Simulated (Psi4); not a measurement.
# AlOF2 (SMILES [O][Al]([F])[F]) at UB3LYP/def2-TZVPD (density fitting, sweep point 4)

Aim: the vertical doublet–quartet gap of AlOF2 at UB3LYP/def2-TZVPD (density fitting, sweep point 4), from 2 runs. 

Program for the calculation: Psi4 1.11.

4 further runs of the same task are left out: 4 set aside as unsound or not needed.

### Step 1. Starting point

AlOF2: 4 atoms, total charge 0, spin state doublet. SMILES: `[O][Al]([F])[F]`. The shape is that of a PBE0-D4/def2-TZVP optimisation.

Bond lengths: O1–Al2 1.725 Å, Al2–F3 1.631 Å, Al2–F4 1.631 Å. Angles: O1–Al2–F3 119.0°, O1–Al2–F4 119.0°, F3–Al2–F4 122.1°.

### Step 2. The energy at UB3LYP/def2-TZVPD (density fitting, sweep point 4)

Input file alf2o.in:

```
memory 1600 MB

molecule mol {
  0 2
  O      1.29049397    -1.72135153     2.38105492
  Al    -0.00113384     0.00812582    -0.06122713
  F     -2.79150343    -0.75891401    -1.11966273
  F      1.60702310     2.35818923    -1.23833753
  units bohr
  symmetry c1
}

set basis def2-TZVPD
set reference uks
set puream true
set scf_type df
set dft_radial_points 99
set dft_spherical_points 590
set d_convergence 1e-05
set e_convergence 1e-05
set maxiter 150

e_tot = energy("b3lyp")
```

On the command line:

```bash
$ psi4 -n 1 alf2o.in alf2o.out
```

alf2o.out:

```text
[...]
  Running in c1 symmetry.
[...]
  Nuclear repulsion =  149.228779362490968
[...]
  Multiplicity = 2
[...]
  Nalpha       = 20
  Nbeta        = 19
[...]
    Number of basis functions: 163
[...]
   @DF-UKS iter   1:  -517.39755570050102   -7.74198e-01   5.11432e-03 DIIS/ADIIS
[...]
   @DF-UKS iter   7:  -517.61466183820471   -1.60779e-06   2.62533e-06 DIIS
[...]
   @S^2 Observed:                7.530971971E-01
[...]
    Orbital Energies [Eh]
    ---------------------
    Alpha Occupied:
       1A    -56.082698     2A    -24.682982     3A    -24.682978
       4A    -19.208113     5A     -4.191550     6A     -2.748853
       7A     -2.743159     8A     -2.742079     9A     -1.187482
      10A     -1.179525    11A     -0.997707    12A     -0.513353
      13A     -0.481473    14A     -0.457655    15A     -0.454808
      16A     -0.448646    17A     -0.441822    18A     -0.424596
      19A     -0.414437    20A     -0.377996
    Alpha Virtual:
      21A     -0.072204    22A     -0.015285    23A      0.034058
      24A      0.036353    25A      0.047820    26A      0.076848
[...]
  @DF-UKS Final Energy:  -517.61466183820471
   => Energetics <=
    Nuclear Repulsion Energy =            149.2287793624909682
    One-Electron Energy =               -1017.4315480793262623
    Two-Electron Energy =                 389.6015899031000345
    DFT Exchange-Correlation Energy =     -39.0134830244694086
    Empirical Dispersion Energy =           0.0000000000000000
    VV10 Nonlocal Energy =                  0.0000000000000000
    Total Energy =                       -517.6146618382047109
[...]
 Multipole Moments:
 ------------------------------------------------------------------------------------
     Multipole            Electronic (a.u.)      Nuclear  (a.u.)        Total (a.u.)
 ------------------------------------------------------------------------------------
 L = 1.  Multiply by 2.5417464519 to convert [e a0] to [Debye]
 Dipole X            :         -0.5883134            0.5603871           -0.0279263
 Dipole Y            :          0.7877396           -0.7503608            0.0373788
 Dipole Z            :         -1.1123732            1.0596341           -0.0527391
 Magnitude           :                                                    0.0704164
[...]
```

It took 14 s on 1 thread of Intel Xeon Platinum 8488C (Sapphire Rapids), shared host; peak memory 1.1 GiB.

### Step 3. The quartet

Input file calc.inp:

```
memory 1.6 GB

molecule {
  0 4
  O      1.29049397    -1.72135153     2.38105492
  Al    -0.00113384     0.00812582    -0.06122713
  F     -2.79150343    -0.75891401    -1.11966273
  F      1.60702310     2.35818923    -1.23833753
  units au
  symmetry c1
}

set reference uks
set puream true
set scf_type df
set dft_radial_points 99
set dft_spherical_points 590
set d_convergence 1e-05
set e_convergence 1e-05
set maxiter 150

e = energy('b3lyp/def2-TZVPD')
```

On the command line:

```bash
$ psi4 calc.inp calc.out -n 1
```

calc.out:

```text
[...]
  Running in c1 symmetry.
[...]
  Nuclear repulsion =  149.228779362490968
[...]
  Multiplicity = 4
[...]
  Nalpha       = 21
  Nbeta        = 18
[...]
    Number of basis functions: 163
[...]
   @DF-UKS iter   1:  -517.14594418311526   -5.22586e-01   4.94353e-03 DIIS/ADIIS
[...]
   @DF-UKS iter   9:  -517.36930493409557   -1.73022e-06   8.23246e-06 DIIS
[...]
   @S^2 Observed:                3.756903995E+00
[...]
    Orbital Energies [Eh]
    ---------------------
    Alpha Occupied:
       1A    -56.072793     2A    -24.685931     3A    -24.685902
       4A    -19.415618     5A     -4.182735     6A     -2.736314
       7A     -2.736047     8A     -2.733294     9A     -1.194951
      10A     -1.183990    11A     -1.181970    12A     -0.611099
      13A     -0.601589    14A     -0.591415    15A     -0.503951
      16A     -0.480203    17A     -0.458869    18A     -0.450590
      19A     -0.440238    20A     -0.438667    21A     -0.148423
    Alpha Virtual:
      22A     -0.059333    23A      0.003489    24A      0.015087
      25A      0.036570    26A      0.055180    27A      0.061326
[...]
  @DF-UKS Final Energy:  -517.36930493409557
   => Energetics <=
    Nuclear Repulsion Energy =            149.2287793624909682
    One-Electron Energy =               -1016.0051520670206173
    Two-Electron Energy =                 388.3215433371821632
    DFT Exchange-Correlation Energy =     -38.9144755667481093
    Empirical Dispersion Energy =           0.0000000000000000
    VV10 Nonlocal Energy =                  0.0000000000000000
    Total Energy =                       -517.3693049340955668
[...]
 Multipole Moments:
 ------------------------------------------------------------------------------------
     Multipole            Electronic (a.u.)      Nuclear  (a.u.)        Total (a.u.)
 ------------------------------------------------------------------------------------
 L = 1.  Multiply by 2.5417464519 to convert [e a0] to [Debye]
 Dipole X            :         -0.0867478            0.5603871            0.4736393
 Dipole Y            :          0.1160381           -0.7503608           -0.6343227
 Dipole Z            :         -0.1640197            1.0596341            0.8956144
 Magnitude           :                                                    1.1953345
[...]
```

Wall time 19 s (1 thread of Intel Xeon Platinum 8488C (Sapphire Rapids), shared host); peak memory 1.1 GiB.

### Step 4. Outcome

At UB3LYP/def2-TZVPD (density fitting, sweep point 4):

| quantity | value |
| --- | --- |
| doublet: total energy | -517.61466 Eh |
| doublet: dipole moment | 0.18 D |
| doublet: HOMO energy (highest over α and β) | -9.62 eV |
| doublet: LUMO energy (lowest over α and β) | -5.70 eV |
| doublet: ⟨S²⟩ | 0.753 |
| quartet: total energy | -517.36930 Eh |
| quartet: dipole moment | 3.04 D |
| quartet: HOMO energy (highest over α and β) | -4.04 eV |
| quartet: ⟨S²⟩ | 3.757 |
| vertical energy of the quartet above the doublet | 6.677 eV |

At this shape the quartet lies 6.68 eV (154 kcal/mol) above the doublet.
